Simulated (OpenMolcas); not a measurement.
# SiCl3O (SMILES [O][Si](Cl)(Cl)Cl), step by step, part 3 of 4

OpenMolcas 26.06.

## Step 5: The energy along one coordinate at SC-NEVPT2(3,3)/ANO-RCC-VDZP (DKH2, RICD fitting, pt2 variant SC-NEVPT2) (run 4)

step4.input

```
* Cl3OSi NEVPT2
>>> COPY $CurrDir/step2.RasOrb $Project.RasOrb
>>> ForEach K in (1, 2, 3, 4, 5, 6, 7, 8, 9)
&GATEWAY
COORD
$CurrDir/point$K.xyz
BASIS
ANO-RCC-VDZP
GROUP
NoSym
RICD
&SEWARD
&RASSCF
FILEORB
$Project.RasOrb
SPIN
2
NACTEL
3 0 0
INACTIVE
35
RAS2
3
ORBLISTING
Nothing
ORBAPPEAR
Compact
&CASPT2
SC-NEVPT2
FROZEN
21
>>> EndDo
```

On the command line:

```
$ export MOLCAS_MEM=1860
$ pymolcas step4.input > step4.log
```

Log:

```text
--- Start Module: gateway ---

                                              &GATEWAY

                       available to each process: 1.9 GB of memory, 1 thread

++    Symmetry information:
      ---------------------

                    Character Table for C1

                             E
                    a        1  x, y, xy, Rz, z, xz, Ry, yz, Rx, I
--

++    Basis set information:
      ----------------------

      Basis set label: O.ANO-RCC...3S2P1D.

      Electronic valence basis set:
      ------------------
      Associated Effective Charge   8.000000 au
      Associated Actual Charge      8.000000 au
      Nuclear Model: Point charge

      Shell  nPrim  nBasis  Cartesian Spherical Contaminant
         s      14       3        X
         p       9       2        X
         d       4       1                 X

      Basis set label: SI.ANO-RCC...4S3P1D.

      Electronic valence basis set:
      ------------------
      Associated Effective Charge  14.000000 au
      Associated Actual Charge     14.000000 au
      Nuclear Model: Point charge

      Shell  nPrim  nBasis  Cartesian Spherical Contaminant
         s      17       4        X
         p      12       3        X
         d       5       1                 X

      Basis set label: CL.ANO-RCC...4S3P1D.

      Electronic valence basis set:
      ------------------
      Associated Effective Charge  17.000000 au
      Associated Actual Charge     17.000000 au
      Nuclear Model: Point charge

      Shell  nPrim  nBasis  Cartesian Spherical Contaminant
         s      17       4        X
         p      12       3        X
         d       5       1                 X
--

++    Molecular structure info:
      -------------------------

                    ************************************************
                    **** Cartesian Coordinates / bohr, angstrom ****
                    ************************************************

     Center  Label                x              y              z                     x              y              z
        1      O1               1.393836      -1.825298       1.775889              0.737586      -0.965906       0.939760
        2      SI2              0.072943      -0.035527       0.077479              0.038600      -0.018800       0.041000
        3      CL3             -2.903564       1.616850       1.796185             -1.536500       0.855600       0.950500
        4      CL4             -1.025743      -2.391448      -2.718749             -0.542800      -1.265500      -1.438700
        5      CL5              2.410535       2.694560      -1.197330              1.275600       1.425900      -0.633600

                    ***************************************
                    *    InterNuclear Distances / bohr    *
                    ***************************************

               1 O1            2 SI2           3 CL3           4 CL4           5 CL5
    1 O1       0.000000
    2 SI2      2.798684        0.000000
    3 CL3      5.506036        3.813646        0.000000
    4 CL4      5.135821        3.817901        6.322760        0.000000
    5 CL5      5.504801        3.813509        6.193726        6.323781        0.000000

                    *******************************************
                    *    InterNuclear Distances / angstrom    *
                    *******************************************

               1 O1            2 SI2           3 CL3           4 CL4           5 CL5
    1 O1       0.000000
    2 SI2      1.481000        0.000000
    3 CL3      2.913669        2.018095        0.000000
    4 CL4      2.717760        2.020346        3.345860        0.000000
    5 CL5      2.913015        2.018022        3.277579        3.346401        0.000000
--

            Nuclear Potential Energy            441.12897358 au

--- Stop Module: gateway /rc=_RC_ALL_IS_WELL_ ---
--- Module gateway spent 1 second ---

--- Start Module: seward ---

                                              &SEWARD

                       available to each process: 1.9 GB of memory, 1 thread

               SEWARD will generate:
                  Multipole Moment integrals up to order  2
                  Kinetic Energy integrals
                  Nuclear Attraction integrals (point charge)
                  One-Electron Hamiltonian integrals
                  Velocity integrals
                  Relativistic Douglas-Kroll-Hess integrals:
                    - Parametrization         : EXP
                    - DKH order of Hamiltonian: 2
                    - DKH order of Properties : 0
                         - multipole moment operators
                         - electric potential operators
                         - contact operators
                  Orbital angular momentum around ( -0.1933   0.2482  -0.2926 )
                  Velocity quadrupole around ( -0.1933   0.2482  -0.2926 )
                  Atomic mean-field integrals
                  RI decomposed two-electron repulsion integrals stored Cholesky style
                   - acCD auxiliary basis
                   - CD Threshold:   1.00E-04

                   Integrals are discarded if absolute value <: 1.00E-14
                   Integral cutoff threshold is set to       <: 1.00E-16

            Nuclear Potential Energy            441.12897358 au

      Basis set specifications :
      Symmetry species         a
      Basis functions           86

--- Stop Module: seward /rc=_RC_ALL_IS_WELL_ ---
--- Module seward spent 3 seconds ---

--- Start Module: rasscf ---

                                              &RASSCF

[... 85 lines left out ...]
                                         RASSCF iterations: Energy and convergence statistics
[... 23 lines left out ...]
      conf/sym  111     Coeff  Weight
[... 24 lines left out ...]
      Final state energy(ies):
[... 114 lines left out ...]
      Spin density orbitals for root   1 are written to the SPDORB.1 file
[... 93 lines left out ...]
      Reference energy:       -1747.4011385378
[... 16 lines left out ...]
      Total energy:           -1748.0313981450
[... 264 lines left out ...]
      Convergence after 12 iterations
[... 16 lines left out ...]
      Natural orbitals and occupation numbers for root  1
[... 23 lines left out ...]
::    RASSCF root number  1 Total energy:  -1747.43284068
[... 123 lines left out ...]
 ###    WARNING: User changed nr of frozen orbitals.                         ###
[... 84 lines left out ...]
      Total energy:           -1748.0647059987
[... 15 lines left out ...]
      Reference weight:           0.80009
[... 270 lines left out ...]
      Note: transformation to natural orbitals
[... 12 lines left out ...]
      *                                                    Final results                                                     *
[... 20 lines left out ...]
      Von Neumann Entropy (Root   1) =  0.60841
[... 168 lines left out ...]
      Imaginary shift                            0.00
[... 40 lines left out ...]
      Reference weight:           0.79702
[... 27 lines left out ...]
::    SC-NEVPT2 Root  1     Total energy:  -1748.06010051
[... 259 lines left out ...]
      printout of CI-coefficients larger than  0.05 for root  1
[... 13 lines left out ...]
++    Final optimization conditions:
[... 46 lines left out ...]
      Dipole Moment (debye):
[... 157 lines left out ...]
 Compute H0 matrices for state    1
[... 29 lines left out ...]
  FINAL SC-NEVPT2 RESULT:
[... 190 lines left out ...]
      Nuclear repulsion energy =  410.65252662
[... 90 lines left out ...]
      energy=   -1747.356158
[... 17 lines left out ...]
      RASSCF energy for state  1                  -1747.35615788
[... 124 lines left out ...]
      Natural orbitals for root   1 are written to the RASORB.1 file
[... 92 lines left out ...]
  FINAL PC-NEVPT2 RESULT:
[... 15 lines left out ...]
      Reference energy:       -1747.3561578808
[... 256 lines left out ...]
                                         RASSCF iterations: Energy and convergence statistics
[... 23 lines left out ...]
      conf/sym  111     Coeff  Weight
[... 26 lines left out ...]
      Final state energy(ies):
[... 115 lines left out ...]
      Spin density orbitals for root   1 are written to the SPDORB.1 file
[... 93 lines left out ...]
      Reference energy:       -1747.3245791291
[... 16 lines left out ...]
      Total energy:           -1747.9382965450
[... 264 lines left out ...]
      Convergence after 12 iterations
[... 18 lines left out ...]
      Natural orbitals and occupation numbers for root  1
[... 23 lines left out ...]
::    RASSCF root number  1 Total energy:  -1747.31243018
[... 125 lines left out ...]
 ###    WARNING: User changed nr of frozen orbitals.                         ###
[... 84 lines left out ...]
      Total energy:           -1747.9183855823
[... 15 lines left out ...]
      Reference weight:           0.79980
[... 270 lines left out ...]
      Note: transformation to natural orbitals
[... 14 lines left out ...]
      *                                                    Final results                                                     *
[... 20 lines left out ...]
      Von Neumann Entropy (Root   1) =  1.49208
[... 170 lines left out ...]
      Imaginary shift                            0.00
[... 40 lines left out ...]
      Reference weight:           0.80037
[... 27 lines left out ...]
::    SC-NEVPT2 Root  1     Total energy:  -1747.91220234
[... 259 lines left out ...]
      printout of CI-coefficients larger than  0.05 for root  1
[... 14 lines left out ...]
++    Final optimization conditions:
[... 46 lines left out ...]
      Dipole Moment (debye):
[... 41 lines left out ...]
      Total       -0.0004   0.8144  -0.2723  -0.2696  -0.2722
--

      Natural Bond Order analysis for root number:  1

++    Natural Bond Order analysis
      ---------------------------
      Based on LoProp computed density
      -------------------------------------------------------------------------------------
      Atom A       Atom B       Bond Order
      -------------------------------------------------------------------------------------
      NBO located      1.000 non-bonded electrons on atom O1
      NBO located      1.000 non-bonded electrons on atom O1
      NBO located      0.995 non-bonded electrons on atom SI2
      NBO located      1.000 non-bonded electrons on atom SI2
      NBO located      0.999 non-bonded electrons on atom SI2
      NBO located      0.999 non-bonded electrons on atom SI2
      NBO located      0.999 non-bonded electrons on atom SI2
      NBO located      0.999 non-bonded electrons on atom CL3
      NBO located      1.000 non-bonded electrons on atom CL3
      NBO located      1.000 non-bonded electrons on atom CL3
      NBO located      1.000 non-bonded electrons on atom CL3
      NBO located      1.000 non-bonded electrons on atom CL3
      NBO located      1.012 non-bonded electrons on atom CL4
      NBO located      0.999 non-bonded electrons on atom CL4
      NBO located      1.000 non-bonded electrons on atom CL4
      NBO located      1.000 non-bonded electrons on atom CL4
      NBO located      1.000 non-bonded electrons on atom CL4
      NBO located      1.000 non-bonded electrons on atom CL4
      NBO located      1.018 non-bonded electrons on atom CL5
      NBO located      0.999 non-bonded electrons on atom CL5
      NBO located      1.000 non-bonded electrons on atom CL5
      NBO located      1.000 non-bonded electrons on atom CL5
      NBO located      1.000 non-bonded electrons on atom CL5
      NBO located      1.000 non-bonded electrons on atom CL5
      The remaining   13.384 electrons are to be considered as diffuse
--

--

      Average orbitals are written to the RASORB file
      Natural orbitals for root   1 are written to the RASORB.1 file
      Spin density orbitals for root   1 are written to the SPDORB.1 file

--- Stop Module: rasscf /rc=_RC_ALL_IS_WELL_ ---
--- Module rasscf spent 3 seconds ---

--- Start Module: caspt2 ---

                                              &CASPT2

                       available to each process: 1.9 GB of memory, 1 thread

 ###############################################################################
 ###    WARNING: User changed nr of frozen orbitals.                         ###
 ###############################################################################

++    Wave function specifications:
      -----------------------------

      Number of closed shell electrons          28
      Number of electrons in active shells       3
      Max number of holes in RAS1 space          0
      Max number of electrons in RAS3 space      0
      Number of inactive orbitals               14
      Number of active orbitals                  3
      Number of secondary orbitals              48
      Spin quantum number                      0.5
      State symmetry                             1
      Number of CSFs                             8
      Number of CASSCF root(s) available         1
      NEVPT2 state passed to geometry opt.       1
      A file JOBMIX will be created
      This is a CASSCF or RASSCF reference function
--

++    Orbital specifications:
      -----------------------

      Symmetry species                           1
                                                 a
      Frozen orbitals                           21
      Inactive orbitals                         14
      Active orbitals                            3
      Secondary orbitals                        48
      Deleted orbitals                           0
      Number of basis functions                 86
--

++    NEVPT2 specifications:
      ----------------------

      Type of calculation                        SS-NEVPT2
      Internal contraction for energies          partially and strongly contracted
                                                 (PC-NEVPT2 and SC-NEVPT2)
      Denominator threshold for SC-NEVPT2        1.00E-09
      Fock operator                              state-specific
      0th-order Hamiltonian                      DYALL
      IPEA shift                                 0.00
      Real shift                                 0.00
      Imaginary shift                            0.00
      The input orbitals will be transformed to quasi-canonical
--

--------------------------------------------------------------------------------
 Estimated memory requirements:
  POLY3 :                   250248
  RHS:                      513860
  SIGMA :                   496960
  PRPCTL:                        0
 Available workspace:    232486838

++ NEVPT2 computation for group   1

********************************************************************************
 Multi-State initialization phase begins for group   1
--------------------------------------------------------------------------------
********************************************************************************
 Compute H0 matrices for state    1
--------------------------------------------------------------------------------
--------------------------------------------------------------------------------
 H0 matrices have been computed.

********************************************************************************
  NEVPT2 EQUATION SOLUTION
--------------------------------------------------------------------------------

  Total nr of NEVPT2 parameters:
   Before reduction:      376233
   After  reduction:      369930

 Variance of |WF0>:       1.6070843844
-----------------------------------------------------------------------------------------------------------------------------

  FINAL PC-NEVPT2 RESULT:

      Reference energy:       -1747.3089441756
      E2 (Non-variational):      -0.6016882336
      E2 (Variational):          -0.6016882336
      Total energy:           -1747.9106324092
      Residual norm:              0.0000000000
      Reference weight:           0.80052

      Contributions to the PC-NEVPT2 correlation energy
      Active & Virtual Only:         -0.0049963336
      One Inactive Excited:          -0.0849586477
      Two Inactive Excited:          -0.5117332524

  FINAL SC-NEVPT2 RESULT:

      Reference energy:       -1747.3089441756
      E2 (Non-variational):      -0.6016836403
      E2 (Variational):          -0.6016836403
      Total energy:           -1747.9106278159
      Residual norm:              0.0000000000
      Reference weight:           0.80052

      Contributions to the SC-NEVPT2 correlation energy
      Active & Virtual only:         -0.0049958688
      One Inactive Excited:          -0.0849545158
      Two Inactive Excited:          -0.5117332557

   (Skip denominator check etc. with SC-NEVPT2 wavefunction)

   (Skipping property calculation,
    use PROP keyword to activate)
--

  Total SC-NEVPT2 energies:
::    SC-NEVPT2 Root  1     Total energy:  -1747.91062782

  A NEW JOBIPH FILE NAMED 'JOBMIX' IS PREPARED.
********************************************************************************
--- Stop Module: caspt2 /rc=_RC_ALL_IS_WELL_ ---
--- Module caspt2 spent 1 second ---

>>> END FOREACH

.##################.
.# Happy landing! #.
.##################.

    Timing: Wall=104.63 User=96.23 System=6.28
```

Run time: 1.8 min. Hardware: 1 thread of Intel Xeon Platinum 8259CL at 2.50GHz (Skylake/Cascade Lake), shared host; peak memory 0.085 GiB.

The scan, from its lowest point:

```csv
Si2–O1 (Å),energy (kJ/mol)
1.481,85.1
1.645,0.0
1.810,9.7
2.056,89.8
2.385,216.6
2.797,329.5
3.290,382.3
3.948,398.0
4.935,402.1
```

(Continued in part 4 of 4.)
